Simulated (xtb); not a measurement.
**C2H5AlOS (SMILES [CH3][AlH][C](=O)S) at 3 levels**

We compute a comparison of 3 runs (GFN2-xTB, GFN0-xTB, GFN1-xTB) of C2H5AlOS. 

The calculation is run with xtb 6.7.1 later snapshot.

8 further runs of the same task are left out: 3 that didn't finish, 5 set aside as unsound or not needed.

## 1. Starting point

C2H5AlOS: 10 atoms, total charge 0, spin state singlet. As SMILES, `[CH3][AlH][C](=O)S`. Geometry: optimised at GFN2-xTB. This is one conformer, not always the lowest.

Bond lengths: C1–Al2 1.981 Å, Al2–C3 1.999 Å, Al2–O4 1.888 Å, C3–O4 1.285 Å, C3–S5 1.727 Å, C1–H6 1.095 Å, C1–H7 1.094 Å, C1–H8 1.096 Å, Al2–H9 1.528 Å, S5–H10 1.336 Å. Some angles: C1–Al2–C3 117.7°, C1–Al2–O4 116.0°, C3–Al2–O4 38.5°, Al2–C3–O4 66.1°, Al2–C3–S5 178.0°, O4–C3–S5 115.9°, Al2–O4–C3 75.4°, C1–Al2–H9 131.8°, C3–Al2–H9 108.7°, O4–Al2–H9 108.0°.

## 2. Energy and gradient at GFN2-xTB (run 1)

struc.xyz

```xyz
10

C     -1.640345     0.326049     0.856614
Al     0.052805    -0.676120     0.627177
C      1.343990    -0.014699    -0.747933
O      1.614685     0.368818     0.448272
S      2.434029     0.520120    -1.976437
H     -1.998156     0.303731     1.891032
H     -2.451797    -0.086684     0.250447
H     -1.537518     1.380744     0.577698
H      0.470729    -2.082309     1.053908
H      1.794780    -0.090850    -2.977878
```

Run with:

```sh
$ xtb struc.xyz --grad --gfn2 --json > out.txt 2> xtb.err
```

Standard output:

```text
* xtb version 6.7.1
[...]
          :  # basis functions                  37          :
[...]
          :  # electrons                        28          :
[...]
          :  Hamiltonian                  GFN2-xTB          :
[...]
          :  net charge                          0          :
          :  unpaired electrons                  0          :
[...]
   *** convergence criteria satisfied after 13 iterations ***
[...]
         ::                     SUMMARY                     ::
         :::::::::::::::::::::::::::::::::::::::::::::::::::::
         :: total energy             -15.181966228675 Eh    ::
         :: gradient norm              0.000576999557 Eh/a0 ::
         :: HOMO-LUMO gap              2.480443945560 eV    ::
         ::.................................................::
         :: SCC energy               -15.303510845318 Eh    ::
         :: -> isotropic ES            0.048826009770 Eh    ::
         :: -> anisotropic ES         -0.000170073397 Eh    ::
         :: -> anisotropic XC         -0.000699072047 Eh    ::
         :: -> dispersion             -0.005482981552 Eh    ::
         :: repulsion energy           0.121544616643 Eh    ::
         :: add. restraining           0.000000000000 Eh    ::
         :: total charge               0.000000000000 e     ::
         :::::::::::::::::::::::::::::::::::::::::::::::::::::
[...]
        14        2.0000           -0.3828567             -10.4181 (HOMO)
        15                         -0.2917020              -7.9376 (LUMO)
[...]
          | TOTAL ENERGY              -15.181966228675 Eh   |
          | GRADIENT NORM               0.000576999557 Eh/α |
          | HOMO-LUMO GAP               2.480443945560 eV   |
           -------------------------------------------------
[...]
```

Standard error:

```text
normal termination of xtb
```

Wall time 0.038 s (1 thread of Arm Neoverse N1, shared host).

## 3. Energy and forces at GFN0-xTB (run 2)

xtb.inp

```
$chrg 0
$spin 0
$end
```

mol.coord

```
$coord
     -3.099802799899      0.616143313208      1.618765854520  c
      0.099786988011     -1.277681627382      1.185192761664  al
      2.539773014236     -0.027777084306     -1.413388529570  c
      3.051312427541      0.696965009832      0.847111309338  o
      4.599648189397      0.982884351940     -3.734924632577  s
     -3.775967594278      0.573968405559      3.573532572903  h
     -4.633224843179     -0.163809019387      0.473276238734  h
     -2.905487931682      2.609228008220      1.091691002744  h
      0.889548888919     -3.934993716843      1.991597480552  h
      3.391642653956     -0.171681618422     -5.627373852548  h
$end
```

Run with:

```sh
$ xtb mol.coord --grad --gfn 0 --input xtb.inp | tee xtb.out
```

Standard output:

```text
* xtb version 6.7.1
[...]
          :  # basis functions                  42          :
[...]
          :  # electrons                        28          :
[...]
 Zeroth order Hamiltonian       ...        0 min,  0.001 sec ( 14.945%)
[...]
         ::                     SUMMARY                     ::
         :::::::::::::::::::::::::::::::::::::::::::::::::::::
         :: total energy             -14.787990303306 Eh    ::
         :: gradient norm              0.034707826164 Eh/a0 ::
         :: HOMO-LUMO gap              2.242885630239 eV    ::
         ::.................................................::
         :: H0 energy                -14.840928477963 Eh    ::
         :: repulsion energy           0.118768574992 Eh    ::
         :: electrostat energy        -0.053065455878 Eh    ::
         :: -> Gsolv                   0.000000000000 Eh    ::
         ::    -> Gsasa                0.000000000000 Eh    ::
         ::    -> Gshift               0.000000000000 Eh    ::
         :: dispersion energy         -0.002460871354 Eh    ::
         :: short-range corr.         -0.010304073103 Eh    ::
         :: add. restraining           0.000000000000 Eh    ::
         :: total charge               0.000000000000 e     ::
         :::::::::::::::::::::::::::::::::::::::::::::::::::::
[...]
        14        2.0000           -0.3762879             -10.2393 (HOMO)
        15                         -0.2938634              -7.9964 (LUMO)
[...]
          | TOTAL ENERGY              -14.787990303306 Eh   |
          | GRADIENT NORM               0.034707826164 Eh/α |
          | HOMO-LUMO GAP               2.242885630239 eV   |
           -------------------------------------------------
[...]
```

Standard error:

```text
normal termination of xtb
```

It took 0.034 s on 1 thread of Arm Neoverse N1, shared host.

## 4. Energy and forces at GFN1-xTB (run 3)

.CHRG

```
0
```

.UHF

```
0
```

input.xyz

```xyz
10

C     -1.640345     0.326049     0.856614
Al     0.052805    -0.676120     0.627177
C      1.343990    -0.014699    -0.747933
O      1.614685     0.368818     0.448272
S      2.434029     0.520120    -1.976437
H     -1.998156     0.303731     1.891032
H     -2.451797    -0.086684     0.250447
H     -1.537518     1.380744     0.577698
H      0.470729    -2.082309     1.053908
H      1.794780    -0.090850    -2.977878
```

Run with:

```sh
$ xtb --gfn 1 --json --grad -- input.xyz > xtb.out
```

Standard output:

```text
* xtb version 6.7.1
[...]
          :  # basis functions                  42          :
[...]
          :  # electrons                        28          :
[...]
          :  Hamiltonian                  GFN1-xTB          :
[...]
          :  net charge                          0          :
          :  unpaired electrons                  0          :
[...]
   *** convergence criteria satisfied after 10 iterations ***
[...]
         ::                     SUMMARY                     ::
         :::::::::::::::::::::::::::::::::::::::::::::::::::::
         :: total energy             -16.577223536634 Eh    ::
         :: gradient norm              0.028049479819 Eh/a0 ::
         :: HOMO-LUMO gap              2.793945569006 eV    ::
         ::.................................................::
         :: SCC energy               -16.688571522742 Eh    ::
         :: -> electrostatic           0.043070630157 Eh    ::
         :: repulsion energy           0.114530779936 Eh    ::
         :: dispersion energy         -0.003182793828 Eh    ::
         :: halogen bond corr.         0.000000000000 Eh    ::
         :: add. restraining           0.000000000000 Eh    ::
         :: total charge               0.000000000000 e     ::
         :::::::::::::::::::::::::::::::::::::::::::::::::::::
[...]
        14        2.0000           -0.3833863             -10.4325 (HOMO)
        15                         -0.2807107              -7.6385 (LUMO)
[...]
          | TOTAL ENERGY              -16.577223536634 Eh   |
          | GRADIENT NORM               0.028049479819 Eh/α |
          | HOMO-LUMO GAP               2.793945569006 eV   |
           -------------------------------------------------
[...]
```

Standard error:

```text
normal termination of xtb
```

Wall time 0.038 s (1 thread of Arm Neoverse N1, shared host).

## 5. All runs side by side

| run | level | energy (Eh) | dipole moment (D) | HOMO energy (eV) | LUMO energy (eV) | wall time |
| --- | --- | --- | --- | --- | --- | --- |
| 1 | GFN2-xTB | -15.181966 | 2.63 | -10.42 | -7.94 | 0.038 s |
| 2 | GFN0-xTB | -14.787990 | 2.26 | -10.24 | -8.00 | 0.034 s |
| 3 | GFN1-xTB | -16.577224 | 3.03 | -10.43 | -7.64 | 0.038 s |

## 6. What came out

| quantity | value |
| --- | --- |
| run 3: total energy | -16.57722 Eh |
| run 3: dipole moment | 3.03 D |
| run 3: HOMO energy | -10.43 eV |
| run 3: LUMO energy | -7.64 eV |
| run 3: HOMO–LUMO gap | 2.79 eV |
| run 3: dispersion energy | -8.36 kJ/mol |
| run 3: largest force on an atom | 0.967 eV/Å |

What this shows: The dipole moment (its size) runs from 2.26 D (GFN0-xTB) to 3.03 D (GFN1-xTB). The HOMO–LUMO gap runs from 2.24 eV (GFN0-xTB) to 2.79 eV (GFN1-xTB). Force-field and semi-empirical energies have zeros of their own, so their totals don't compare. All runs together took 0.11 s, the longest 0.038 s.
